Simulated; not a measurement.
# Al3Hg: a trial structure relaxed, part 2 of 3

Aim: relax Al3Hg from this start, ReO3 type (Pm-3m, No. 221), and see where it ends.

DFT PBE, scalar-relativistic, plane waves, PAW.

## 3. Rough relaxation on the coarse mesh

input.yaml

```yaml
crystal:
  lattice:
    - [4.4588199123, 0.0, 0.0]
    - [0.0, 4.4588199123, 0.0]
    - [0.0, 0.0, 4.4588199123]
  atoms:
    - { symbol: Al, position: [0.5, 0.0, 0.0] }
    - { symbol: Al, position: [0.0, 0.5, 0.0] }
    - { symbol: Al, position: [0.0, 0.0, 0.5] }
    - { symbol: Hg, position: [0.0, 0.0, 0.0] }
basis:
  ecutwfc: 420
kpoints:
  mp_grid: { grid: [4, 4, 4] }
hamiltonian:
  xc: pbe
scf:
  occupations: { method: gaussian, width: 0.1 }
  lower_state_search: "off"
output:
  forces: true
  stress: true
  eigenvalues: true
relax:
  adjacent_minimum: "off"
  f_tol: 0.04
  max_steps: 70
  cell: { stress_tol: 0.4 }
```

Run with:

```console
dft run input.yaml --threads 1 --pin off --max-ram 2560MiB --backend cpu --events-out ev --progress --plain --runs-dir out
```

Standard output:

```text
Warning: RAYON_NUM_THREADS=1 ignored (pool sized by the plan → 1); use --threads N
Engine: dft, aarch64-unknown-linux-gnu
Pseudopotentials: kind: paw
Pseudopotential: Al, paw, valence charge 3, recommended cutoff 420 eV (normal), Al.paw
Pseudopotential: Hg, paw, valence charge 20, recommended cutoff 420 eV (normal), Hg.paw
Functional definition: PBE
  parameter kappa = 0.804
  parameter beta = 0.06672455060314922
  exchange = pbe_x(kappa = kappa, mu = beta*pi^2/3)
  correlation = pbe_c(beta = beta)
Crystal: 4 atoms, lattice volume = 88.646 Å³
Basis set: ecut = 420 eV, 1743 PW (Γ), exchange–correlation on 60×60×60 points (8 copies of the dense FFT grid, shifted against one another)
Bands: 19, of which v1, the nominal top of the filled ones, is band 15 counted from 1 (14 counted from 0)
Symmetry: 48 space group operations
Space group: Pm-3m (ITA 221), of the structure as read, at distance tolerance 4.5e-5 Å
k-points: 10 of 64
Non-local potential: Al, projectors of the file, l = 0: 2, l = 1: 2, l = 2: 1
Non-local potential: Hg, projectors of the file, l = 0: 3, l = 1: 2, l = 2: 2, l = 3: 1
PAW form: soft (Blöchl's): semilocal exchange-correlation on the pseudo side does not see the compensation charge
PAW one-centre angular grid: Al, 110 points (default); XC on 64 Gauss nodes
PAW one-centre angular grid: Hg, 590 points (default); XC on 64 Gauss nodes
Initial density: superposition of atomic densities (neutral atoms: chi_scale 0, normalization atom), corrected by the library's trained network
Initial wavefunctions: pseudopotential atomic-orbital guess
Functional: x = pbe(κ = 0.804, μ = 0.2195149727645171), c = pbe(β = 0.06672455060314922)
SCF iter   1: F=—  HF=-15418.532237 eV  |F-HF|=—  |Δ(HF+E_count)|=         —  Δρ=6.20e-3  dr2=3.33e-2  ethr=1.77e-3  ⟨swp⟩=7.0  Hψ=1082  notcnv=0
preconditioner: auto → LDOS  [insulator: Δε(μ)=0.307 eV  Ē_g=10.460 eV  σ=0.100 eV  W_gap=0.65  n_scr=18 (ndim 8)  ℏωp=18.1 eV  f_vac=0.021  D(μ)=3.31/eV (n_scr^D=26)  ε∞_Penn≈4.0  β→1.0]
SCF iter   2: F=—  HF=-15418.527534 eV  |F-HF|=—  |Δ(HF+E_count)|=   4.70e-3  Δρ=1.86e-3  dr2=2.70e-3  ethr=1.15e-4  ⟨swp⟩=2.0  Hψ=397  notcnv=0
SCF iter   3: F=—  HF=-15418.528844 eV  |F-HF|=—  |Δ(HF+E_count)|=   1.31e-3  Δρ=9.10e-4  dr2=7.47e-4  ethr=9.31e-6  ⟨swp⟩=2.0  Hψ=326  notcnv=0
SCF iter   4: F=—  HF=-15418.528839 eV  |F-HF|=—  |Δ(HF+E_count)|=   5.46e-6  Δρ=1.84e-4  dr2=4.64e-5  ethr=2.58e-6  ⟨swp⟩=2.4  Hψ=346  notcnv=0
SCF iter   5: F=—  HF=-15418.528937 eV  |F-HF|=—  |Δ(HF+E_count)|=   9.84e-5  Δρ=5.90e-5  dr2=7.23e-6  ethr=1.60e-7  ⟨swp⟩=2.1  Hψ=248  notcnv=0
SCF iter   6: F=—  HF=-15418.528943 eV  |F-HF|=—  |Δ(HF+E_count)|=   5.42e-6  Δρ=1.35e-5  dr2=2.57e-7  ethr=2.49e-8  ⟨swp⟩=2.0  Hψ=236  notcnv=0
SCF iter   7: F=-15418.528943 eV  HF=-15418.528943 eV  |F-HF|=9.35e-9  |Δ(HF+E_count)|=   9.16e-8  Δρ=2.85e-6  dr2=6.03e-9  ethr=3.45e-10  ⟨swp⟩=7.5  Hψ=913  notcnv=0
SCF 1 converged in 7 iterations: F = -15418.528943 eV  dr2 = 6.03e-9
relax step   1: F+E_penalty+E_count = -15418.52894276 eV  Δ(F+E_penalty+E_count) = +0.000e0 eV  max|allowed force component| = 2.332e-30 eV/Å  Δτ_max = 0.0000 Å  P = +34.185 GPa  Ω = 88.646 Å³  (7 SCF iters, dr2 threshold 1.00e-7 eV, accepted)
Crystal: 4 atoms, lattice volume = 102.253 Å³
Basis set: ecut = 420 eV, 2007 PW (Γ), exchange–correlation on 60×60×60 points (8 copies of the dense FFT grid, shifted against one another)
Initial density: handed on by an earlier stage of this run
Initial wavefunctions: those handed on with the density
iter 1 solved again at ethr=5.15e-4 eV; its pass at ethr=3.10e-3 eV (dr2=1.49e-1 eV) is discarded
SCF iter   1: F=—  HF=-15420.672980 eV  |F-HF|=—  |Δ(HF+E_count)|=         —  Δρ=9.72e-3  dr2=1.52e-1  ethr=5.15e-4  ⟨swp⟩=1.0  Hψ=1330  notcnv=0
preconditioner: auto → LDOS  [insulator: Δε(μ)=0.265 eV  Ē_g=9.670 eV  σ=0.100 eV  W_gap=0.75  n_scr=18 (ndim 8)  ℏωp=16.8 eV  f_vac=0.023  D(μ)=1.72/eV (n_scr^D=6)  ε∞_Penn≈4.0  β→1.0]
SCF iter   2: F=—  HF=-15420.627124 eV  |F-HF|=—  |Δ(HF+E_count)|=   4.59e-2  Δρ=3.81e-3  dr2=8.20e-3  ethr=5.15e-4  ⟨swp⟩=2.1  Hψ=342  notcnv=0
SCF iter   3: F=—  HF=-15420.625348 eV  |F-HF|=—  |Δ(HF+E_count)|=   1.78e-3  Δρ=2.01e-3  dr2=3.51e-3  ethr=2.83e-5  ⟨swp⟩=2.0  Hψ=340  notcnv=0
SCF iter   4: F=—  HF=-15420.624488 eV  |F-HF|=—  |Δ(HF+E_count)|=   8.60e-4  Δρ=7.29e-4  dr2=5.76e-4  ethr=1.21e-5  ⟨swp⟩=2.2  Hψ=245  notcnv=0
SCF iter   5: F=—  HF=-15420.624327 eV  |F-HF|=—  |Δ(HF+E_count)|=   1.61e-4  Δρ=1.39e-4  dr2=1.93e-5  ethr=1.99e-6  ⟨swp⟩=2.4  Hψ=305  notcnv=0
SCF iter   6: F=—  HF=-15420.624618 eV  |F-HF|=—  |Δ(HF+E_count)|=   2.91e-4  Δρ=1.18e-5  dr2=9.45e-8  ethr=1.38e-9  ⟨swp⟩=4.6  Hψ=991  notcnv=0
SCF iter   7: F=-15420.624618 eV  HF=-15420.624618 eV  |F-HF|=2.15e-10  |Δ(HF+E_count)|=   1.46e-9  Δρ=1.86e-6  dr2=3.03e-9  ethr=3.26e-10  ⟨swp⟩=2.0  Hψ=724  notcnv=0
SCF 2 converged in 7 iterations: F = -15420.624618 eV  dr2 = 3.03e-9
relax step   2: F+E_penalty+E_count = -15420.62461840 eV  Δ(F+E_penalty+E_count) = -2.096e0 eV  max|allowed force component| = 2.736e-31 eV/Å  Δτ_max = 0.0000 Å  P = +17.278 GPa  Ω = 102.253 Å³  energy of the carried Pulay correction = -4.257e-3 eV  (7 SCF iters, dr2 threshold 4.00e-7 eV, accepted)
Crystal: 4 atoms, lattice volume = 117.185 Å³
Basis set: ecut = 420 eV, 2301 PW (Γ), exchange–correlation on 60×60×60 points (8 copies of the dense FFT grid, shifted against one another)
iter 1 solved again at ethr=5.28e-4 eV; its pass at ethr=3.10e-3 eV (dr2=1.53e-1 eV) is discarded
SCF iter   1: F=—  HF=-15421.751274 eV  |F-HF|=—  |Δ(HF+E_count)|=         —  Δρ=8.91e-3  dr2=1.58e-1  ethr=5.28e-4  ⟨swp⟩=1.0  Hψ=1243  notcnv=0
preconditioner: auto → LDOS  [insulator: Δε(μ)=0.167 eV  Ē_g=8.872 eV  σ=0.100 eV  W_gap=0.67  n_scr=18 (ndim 8)  ℏωp=15.7 eV  f_vac=0.038  D(μ)=2.36/eV (n_scr^D=18)  ε∞_Penn≈4.1  β→1.0]
SCF iter   2: F=—  HF=-15421.705063 eV  |F-HF|=—  |Δ(HF+E_count)|=   4.62e-2  Δρ=2.46e-3  dr2=4.98e-3  ethr=5.28e-4  ⟨swp⟩=2.1  Hψ=331  notcnv=0
SCF iter   3: F=—  HF=-15421.704599 eV  |F-HF|=—  |Δ(HF+E_count)|=   4.64e-4  Δρ=1.33e-3  dr2=1.63e-3  ethr=1.72e-5  ⟨swp⟩=2.0  Hψ=342  notcnv=0
SCF iter   4: F=—  HF=-15421.704275 eV  |F-HF|=—  |Δ(HF+E_count)|=   3.25e-4  Δρ=4.82e-4  dr2=2.54e-4  ethr=5.61e-6  ⟨swp⟩=2.3  Hψ=272  notcnv=0
SCF iter   5: F=—  HF=-15421.704870 eV  |F-HF|=—  |Δ(HF+E_count)|=   5.95e-4  Δρ=1.02e-4  dr2=1.11e-5  ethr=8.76e-7  ⟨swp⟩=2.7  Hψ=355  notcnv=0
SCF iter   6: F=-15421.704871 eV  HF=-15421.704871 eV  |F-HF|=3.57e-8  |Δ(HF+E_count)|=   9.75e-7  Δρ=1.21e-5  dr2=1.63e-7  ethr=1.38e-9  ⟨swp⟩=4.1  Hψ=975  notcnv=0
SCF 3 converged in 6 iterations: F = -15421.704871 eV  dr2 = 1.63e-7
relax step   3: F+E_penalty+E_count = -15421.70487075 eV  Δ(F+E_penalty+E_count) = -1.080e0 eV  max|allowed force component| = 1.736e-31 eV/Å  Δτ_max = 0.0000 Å  P = +7.537 GPa  Ω = 117.185 Å³  energy of the carried Pulay correction = -8.287e-3 eV  (6 SCF iters, dr2 threshold 4.00e-7 eV, accepted)
Crystal: 4 atoms, lattice volume = 132.058 Å³
Basis set: ecut = 420 eV, 2553 PW (Γ), exchange–correlation on 60×60×60 points (8 copies of the dense FFT grid, shifted against one another)
iter 1 solved again at ethr=3.17e-4 eV; its pass at ethr=3.10e-3 eV (dr2=9.20e-2 eV) is discarded
SCF iter   1: F=—  HF=-15422.144093 eV  |F-HF|=—  |Δ(HF+E_count)|=         —  Δρ=6.77e-3  dr2=9.96e-2  ethr=3.17e-4  ⟨swp⟩=1.0  Hψ=1159  notcnv=0
preconditioner: auto → LDOS  [insulator: Δε(μ)=0.186 eV  Ē_g=8.219 eV  σ=0.100 eV  W_gap=0.81  n_scr=18 (ndim 8)  ℏωp=14.8 eV  f_vac=0.051  D(μ)=2.40/eV (n_scr^D=18)  ε∞_Penn≈4.2  β→1.0]
SCF iter   2: F=—  HF=-15422.114361 eV  |F-HF|=—  |Δ(HF+E_count)|=   2.97e-2  Δρ=2.40e-3  dr2=5.66e-3  ethr=3.17e-4  ⟨swp⟩=2.0  Hψ=327  notcnv=0
SCF iter   3: F=—  HF=-15422.113752 eV  |F-HF|=—  |Δ(HF+E_count)|=   6.08e-4  Δρ=6.45e-4  dr2=4.58e-4  ethr=1.95e-5  ⟨swp⟩=2.1  Hψ=335  notcnv=0
SCF iter   4: F=—  HF=-15422.113689 eV  |F-HF|=—  |Δ(HF+E_count)|=   6.30e-5  Δρ=1.02e-4  dr2=2.71e-5  ethr=1.58e-6  ⟨swp⟩=2.1  Hψ=293  notcnv=0
SCF iter   5: F=—  HF=-15422.114495 eV  |F-HF|=—  |Δ(HF+E_count)|=   8.05e-4  Δρ=3.41e-5  dr2=2.26e-6  ethr=9.34e-8  ⟨swp⟩=2.0  Hψ=247  notcnv=0
SCF iter   6: F=-15422.114497 eV  HF=-15422.114497 eV  |F-HF|=4.75e-8  |Δ(HF+E_count)|=   1.77e-6  Δρ=4.98e-6  dr2=7.20e-8  ethr=1.38e-9  ⟨swp⟩=6.5  Hψ=862  notcnv=0
SCF 4 converged in 6 iterations: F = -15422.114497 eV  dr2 = 7.20e-8
relax step   4: F+E_penalty+E_count = -15422.11449655 eV  Δ(F+E_penalty+E_count) = -4.096e-1 eV  max|allowed force component| = 2.301e-30 eV/Å  Δτ_max = 0.0000 Å  P = +1.754 GPa  Ω = 132.058 Å³  energy of the carried Pulay correction = -1.177e-2 eV  (6 SCF iters, dr2 threshold 4.00e-7 eV, accepted)
Crystal: 4 atoms, lattice volume = 138.758 Å³
Basis set: ecut = 420 eV, 2721 PW (Γ), exchange–correlation on 60×60×60 points (8 copies of the dense FFT grid, shifted against one another)
iter 1 solved again at ethr=3.57e-5 eV; its pass at ethr=3.10e-3 eV (dr2=1.04e-2 eV) is discarded
SCF iter   1: F=—  HF=-15422.143412 eV  |F-HF|=—  |Δ(HF+E_count)|=         —  Δρ=2.44e-3  dr2=1.14e-2  ethr=3.57e-5  ⟨swp⟩=1.1  Hψ=1134  notcnv=0
preconditioner: auto → LDOS  [insulator: Δε(μ)=0.172 eV  Ē_g=7.869 eV  σ=0.100 eV  W_gap=0.77  n_scr=18 (ndim 8)  ℏωp=14.4 eV  f_vac=0.058  D(μ)=2.71/eV (n_scr^D=18)  ε∞_Penn≈4.4  β→1.0]
SCF iter   2: F=—  HF=-15422.139861 eV  |F-HF|=—  |Δ(HF+E_count)|=   3.55e-3  Δρ=7.18e-4  dr2=4.41e-4  ethr=3.57e-5  ⟨swp⟩=2.2  Hψ=291  notcnv=0
SCF iter   3: F=—  HF=-15422.139878 eV  |F-HF|=—  |Δ(HF+E_count)|=   1.64e-5  Δρ=1.94e-4  dr2=3.96e-5  ethr=1.52e-6  ⟨swp⟩=2.1  Hψ=320  notcnv=0
SCF iter   4: F=—  HF=-15422.140593 eV  |F-HF|=—  |Δ(HF+E_count)|=   7.16e-4  Δρ=2.33e-5  dr2=7.85e-7  ethr=1.37e-7  ⟨swp⟩=2.6  Hψ=372  notcnv=0
SCF iter   5: F=-15422.140595 eV  HF=-15422.140595 eV  |F-HF|=1.13e-7  |Δ(HF+E_count)|=   1.14e-6  Δρ=6.74e-6  dr2=7.98e-8  ethr=1.38e-9  ⟨swp⟩=5.3  Hψ=839  notcnv=0
SCF 5 converged in 5 iterations: F = -15422.140595 eV  dr2 = 7.98e-8
relax step   5: F+E_penalty+E_count = -15422.14059464 eV  Δ(F+E_penalty+E_count) = -2.610e-2 eV  max|allowed force component| = 2.167e-31 eV/Å  Δτ_max = 0.0000 Å  P = -0.376 GPa  Ω = 138.758 Å³  energy of the carried Pulay correction = -1.320e-2 eV  (5 SCF iters, dr2 threshold 4.00e-7 eV, accepted)
Basis set: ecut = 420 eV, 2721 PW (Γ), exchange–correlation on 72×72×72 points (8 copies of the dense FFT grid, shifted against one another)
Initial wavefunctions: pseudopotential atomic-orbital guess (no wavefunctions were taken with the density)
iter 1 solved again at ethr=6.14e-6 eV; its pass at ethr=3.10e-3 eV (dr2=1.78e-3 eV) is discarded
SCF iter   1: F=—  HF=-15422.246194 eV  |F-HF|=—  |Δ(HF+E_count)|=         —  Δρ=2.09e-3  dr2=1.42e-3  ethr=6.14e-6  ⟨swp⟩=2.6  Hψ=1370  notcnv=0
preconditioner: auto → LDOS  [insulator: Δε(μ)=0.172 eV  Ē_g=7.804 eV  σ=0.100 eV  W_gap=0.77  n_scr=18 (ndim 8)  ℏωp=14.4 eV  f_vac=0.057  D(μ)=2.77/eV (n_scr^D=18)  ε∞_Penn≈4.4  β→1.0]
SCF iter   2: F=—  HF=-15422.263043 eV  |F-HF|=—  |Δ(HF+E_count)|=   1.68e-2  Δρ=7.48e-4  dr2=5.34e-4  ethr=4.89e-6  ⟨swp⟩=2.0  Hψ=340  notcnv=0
SCF iter   3: F=—  HF=-15422.262803 eV  |F-HF|=—  |Δ(HF+E_count)|=   2.40e-4  Δρ=8.72e-5  dr2=3.80e-6  ethr=1.84e-6  ⟨swp⟩=2.1  Hψ=275  notcnv=0
SCF iter   4: F=—  HF=-15422.262920 eV  |F-HF|=—  |Δ(HF+E_count)|=   1.16e-4  Δρ=1.51e-5  dr2=3.80e-7  ethr=1.31e-8  ⟨swp⟩=2.0  Hψ=336  notcnv=0
SCF iter   5: F=—  HF=-15422.262916 eV  |F-HF|=—  |Δ(HF+E_count)|=   3.88e-6  Δρ=3.57e-6  dr2=5.46e-8  ethr=1.31e-9  ⟨swp⟩=2.3  Hψ=279  notcnv=0
SCF iter   6: F=—  HF=-15422.262916 eV  |F-HF|=—  |Δ(HF+E_count)|=   5.11e-8  Δρ=8.30e-7  dr2=2.59e-9  ethr=1.88e-10  ⟨swp⟩=2.0  Hψ=244  notcnv=0
SCF iter   7: F=-15422.262916 eV  HF=-15422.262916 eV  |F-HF|=1.64e-11  |Δ(HF+E_count)|=   2.61e-9  Δρ=1.50e-7  dr2=2.97e-11  ethr=8.83e-12  ⟨swp⟩=4.6  Hψ=640  notcnv=0
SCF 6 converged in 7 iterations: F = -15422.262916 eV  dr2 = 2.97e-11
relax step   6: F+E_penalty+E_count = -15422.26291585 eV  Δ(F+E_penalty+E_count) = -1.223e-1 eV  max|allowed force component| = 1.374e-30 eV/Å  Δτ_max = 0.0000 Å  P = +0.832 GPa  Ω = 138.758 Å³  stress off target by 8.32e-1 GPa  SCF on the basis re-selected at this cell (its energy is not comparable with the rows above)  (7 SCF iters)
basis re-selected at this cell: Δ(F+E_penalty+E_count) = -1.223e-1 eV, ΔP = +1.208 GPa vs the last step (what re-selecting the basis moved, of the pressure what is left beyond the Pulay correction that the steps carried, after the strain that the cell walked since its last selection, with what the two solves' SCF thresholds leave and, on support functions, any second-order correction that the steps lacked; it is no measure of the basis error at this ecutwfc). The dense FFT grid was sized anew with the basis: this SCF ran on 36×36×36 points, the steps before it on 30×30×30, so part of this shift can come from that change (see relax.cell in the input reference). This SCF's stress stands 8.32e-1 GPa from its target on what of the cell is left free (relax.cell.stress_tol is 4.00e-1 GPa) and its largest allowed force component is 1.37e-30 eV/Å (relax.f_tol is 4.00e-2 eV/Å): not within both, so this SCF does not close the relaxation
Crystal: 4 atoms, lattice volume = 141.508 Å³
Basis set: ecut = 420 eV, 2777 PW (Γ), exchange–correlation on 72×72×72 points (8 copies of the dense FFT grid, shifted against one another)
iter 1 solved again at ethr=6.23e-6 eV; its pass at ethr=3.10e-3 eV (dr2=1.81e-3 eV) is discarded
SCF iter   1: F=—  HF=-15422.272169 eV  |F-HF|=—  |Δ(HF+E_count)|=         —  Δρ=9.58e-4  dr2=1.94e-3  ethr=6.23e-6  ⟨swp⟩=1.8  Hψ=1145  notcnv=0
preconditioner: auto → LDOS  [insulator: Δε(μ)=0.164 eV  Ē_g=7.734 eV  σ=0.100 eV  W_gap=0.75  n_scr=26 (ndim 8)  ℏωp=14.3 eV  f_vac=0.061  D(μ)=2.86/eV (n_scr^D=18)  ε∞_Penn≈4.4  β→1.0]
SCF iter   2: F=—  HF=-15422.271628 eV  |F-HF|=—  |Δ(HF+E_count)|=   5.41e-4  Δρ=3.84e-4  dr2=1.41e-4  ethr=6.23e-6  ⟨swp⟩=2.1  Hψ=303  notcnv=0
SCF iter   3: F=—  HF=-15422.271655 eV  |F-HF|=—  |Δ(HF+E_count)|=   2.71e-5  Δρ=9.39e-5  dr2=9.75e-6  ethr=4.87e-7  ⟨swp⟩=2.2  Hψ=335  notcnv=0
SCF iter   4: F=-15422.271652 eV  HF=-15422.271652 eV  |F-HF|=1.56e-7  |Δ(HF+E_count)|=   2.95e-6  Δρ=1.16e-5  dr2=1.88e-7  ethr=1.38e-9  ⟨swp⟩=4.7  Hψ=1012  notcnv=0
SCF 7 converged in 4 iterations: F = -15422.271652 eV  dr2 = 1.88e-7
relax step   7: F+E_penalty+E_count = -15422.27165201 eV  Δ(F+E_penalty+E_count) = -8.736e-3 eV  max|allowed force component| = 5.393e-31 eV/Å  Δτ_max = 0.0000 Å  P = +0.245 GPa  Ω = 141.508 Å³  energy of the carried Pulay correction = -4.123e-4 eV  (4 SCF iters, dr2 threshold 4.00e-7 eV, accepted)
iter 1 solved again at ethr=7.69e-7 eV; its pass at ethr=3.10e-3 eV (dr2=2.23e-4 eV) is discarded
SCF iter   1: F=—  HF=-15422.270649 eV  |F-HF|=—  |Δ(HF+E_count)|=         —  Δρ=1.10e-4  dr2=1.41e-6  ethr=7.69e-7  ⟨swp⟩=3.0  Hψ=1526  notcnv=0
preconditioner: auto → LDOS  [insulator: Δε(μ)=0.164 eV  Ē_g=7.710 eV  σ=0.100 eV  W_gap=0.75  n_scr=26 (ndim 8)  ℏωp=14.3 eV  f_vac=0.061  D(μ)=2.87/eV (n_scr^D=18)  ε∞_Penn≈4.4  β→1.0]
SCF iter   2: F=—  HF=-15422.272019 eV  |F-HF|=—  |Δ(HF+E_count)|=   1.37e-3  Δρ=7.85e-6  dr2=2.61e-7  ethr=4.86e-9  ⟨swp⟩=2.8  Hψ=296  notcnv=0
SCF iter   3: F=—  HF=-15422.272019 eV  |F-HF|=—  |Δ(HF+E_count)|=   2.12e-8  Δρ=4.48e-6  dr2=7.09e-8  ethr=8.99e-10  ⟨swp⟩=2.0  Hψ=240  notcnv=0
SCF iter   4: F=—  HF=-15422.272020 eV  |F-HF|=—  |Δ(HF+E_count)|=   6.62e-7  Δρ=1.84e-6  dr2=1.16e-8  ethr=2.45e-10  ⟨swp⟩=2.1  Hψ=252  notcnv=0
SCF iter   5: F=-15422.272020 eV  HF=-15422.272020 eV  |F-HF|=7.29e-10  |Δ(HF+E_count)|=   2.81e-8  Δρ=5.76e-7  dr2=6.49e-10  ethr=8.83e-12  ⟨swp⟩=5.5  Hψ=739  notcnv=0
SCF 8 converged in 5 iterations: F = -15422.272020 eV  dr2 = 6.49e-10
relax step   8: F+E_penalty+E_count = -15422.27202005 eV  Δ(F+E_penalty+E_count) = -3.680e-4 eV  max|allowed force component| = 6.060e-32 eV/Å  Δτ_max = 0.0000 Å  P = +0.242 GPa  Ω = 141.508 Å³  stress off target by 2.42e-1 GPa  SCF on the basis re-selected at this cell (its energy is not comparable with the rows above)  (5 SCF iters)
basis re-selected at this cell: Δ(F+E_penalty+E_count) = -3.680e-4 eV, ΔP = -0.003 GPa vs the last step (what re-selecting the basis moved, of the pressure what is left beyond the Pulay correction that the steps carried, after the strain that the cell walked since its last selection, with what the two solves' SCF thresholds leave and, on support functions, any second-order correction that the steps lacked; it is no measure of the basis error at this ecutwfc). This SCF's stress stands 2.42e-1 GPa from its target on what of the cell is left free (relax.cell.stress_tol is 4.00e-1 GPa) and its largest allowed force component is 6.06e-32 eV/Å (relax.f_tol is 4.00e-2 eV/Å): within both
SCF converged after 5 iterations
Free energy (F): -15422.272020 eV
Harris-Foulkes:  -15422.272020 eV  (|F-HF|=7.29e-10)
Internal energy: -15422.257707 eV  (E = F + TS)
E sigma→0 (E₀):  -15422.264864 eV
Entropy (-TS):   -0.014313 eV (-3.578 meV/atom)
Fermi energy:    3.724489 eV
--- Per-component energies (eV) ---
  E_band       = -635.278803
  E_kinetic    = 659.860827
  E_local      = -4875.512354  (includes V_loc(G=0)·N_el)
  E_nonlocal   = 101.008042
  E_hartree    = 2134.527960
  E_xc         = -333.908361
  E_vxc        = -341.528792  (∫ρ·V_xc dr)
  E_paw        = -11343.166477  (= ΣΔE_a)
  E_vpaw       = -448.164186  (= ΣTr[D̂ρ^β])
  E_aug_tail   = 0.000918  (compensation charges beyond the density's cutoff)
  E_ewald      = -1765.068262
  E_smearing   = -0.014313  (= −TS)
  E_closure    = 0.000000  (closes the sum)
  Σ components = -15422.272020   (vs F -15422.272020, Δ=0.00e0)
--- Forces (eV/Å), atoms counted from 1 ---
  atom   1  Al     0.00000000     0.00000000    -0.00000000
  atom   2  Al     0.00000000    -0.00000000     0.00000000
  atom   3  Al     0.00000000    -0.00000000     0.00000000
  atom   4  Hg     0.00000000    -0.00000000     0.00000000
  max |Σ_I F_I| component: 6.00e-32 eV/Å
--- Stress (GPa, compression-positive) ---
        0.242426      -0.000000      -0.000000
       -0.000000       0.242426       0.000000
       -0.000000       0.000000       0.242426
  P = ⅓ Tr σ = 0.2424 GPa (2.424 kbar)
--- Band table (eV; the first three rows and the last of 10) ---
  k-point 0: bands = ["-112.5584", "-60.9637", "-60.9637", "-60.9637", "-5.0815", "-5.0815", "-4.9225", "-4.3735", "-4.3735", "-4.3735", "1.6786", "1.6786", "1.6786", "2.0914", "2.0914", "3.2849", "6.5787", "6.5787", "6.5787"]
  k-point 1: bands = ["-112.5584", "-60.9638", "-60.9637", "-60.9637", "-5.0779", "-5.0457", "-4.6559", "-4.3875", "-4.3875", "-4.3726", "-0.4746", "1.8812", "1.8812", "2.2237", "3.0103", "5.2590", "5.7431", "5.9692", "5.9692"]
  k-point 2: bands = ["-112.5584", "-60.9638", "-60.9637", "-60.9637", "-5.0743", "-5.0293", "-4.4013", "-4.4013", "-4.3717", "-4.2428", "-1.6227", "2.1278", "2.1278", "2.3871", "3.3096", "5.1221", "5.2169", "5.3225", "5.3225"]
  k-point 9: bands = ["-112.5584", "-60.9638", "-60.9638", "-60.9638", "-4.8224", "-4.8224", "-4.4361", "-4.4361", "-4.4361", "-3.1070", "-1.0097", "-1.0097", "-1.0097", "3.0958", "3.0958", "3.0958", "6.3236", "9.1829", "9.1829"]
--- Relaxed structure (6 steps of the walk, 6 accepted, 2 SCFs on fresh bases) ---
  F+E_penalty+E_count = -15422.27202005 eV   max|allowed force component| = 6.060e-32 eV/Å   (the final SCF, on the basis selected at the relaxed cell)
  cell:  # Å, volume = 141.5083 Å³
    - [5.211074279119521, -3.337275481758507e-33, 3.081487911019577e-33]
    - [-4.9422171020812034e-33, 5.211074279119522, 2.5679065925163143e-34]
    - [3.466673899897024e-33, 2.5679065925163143e-34, 5.211074279119521]
  atoms:
    - { symbol: Al, position: [0.5, -1.6872544738516824e-37, -7.030226974485713e-38] }
    - { symbol: Al, position: [-1.2654408554051191e-37, 0.5, 1.5466499343898611e-37] }
    - { symbol: Al, position: [-4.639949803181611e-37, 1.968463552859838e-36, 0.5] }
    - { symbol: Hg, position: [-1.3076222172575023e-36, 1.6872544739165993e-37, 9.842317764342774e-38] }
```

Wall time 13 s (1 thread of Arm Neoverse V1, shared host); peak memory 0.35 GiB.

Relaxation path:

| step | energy from step 1 (eV/cell) | largest force component (eV/Å) | pressure (GPa) | volume (Å³) |
| --- | --- | --- | --- | --- |
| 1 | 0.0000 | 0.0000 | 34.18 | 88.65 |
| 2 | -2.0957 | 0.0000 | 17.28 | 102.25 |
| 3 | -3.1759 | 0.0000 | 7.54 | 117.19 |
| 4 | -3.5856 | 0.0000 | 1.75 | 132.06 |
| 5 | -3.6117 | 0.0000 | -0.38 | 138.76 |
| 6 | -3.7340 | 0.0000 | 0.83 | 138.76 |
| 7 | -3.7427 | 0.0000 | 0.25 | 141.51 |
| 8 | -3.7431 | 0.0000 | 0.24 | 141.51 |

Step 1 is the start. Steps 6, 8 each repeat the geometry before them on a plane-wave basis chosen anew, so the energy can jump there without any move.

|  | before | after | change |
| --- | --- | --- | --- |
| a (Å) | 4.459 | 5.211 | +16.9 % |
| b (Å) | 4.459 | 5.211 | +16.9 % |
| c (Å) | 4.459 | 5.211 | +16.9 % |
| volume (Å³/atom) | 22.16 | 35.38 | +59.6 % |
| shortest distance (Å) | 2.229 | 2.606 | +16.9 % |
| space group (0.01 Å) | Pm-3m | Pm-3m | same |

The run keeps the 48 symmetry operations of the start, so it could not have lowered the symmetry.

(Continued in part 3 of 3.)
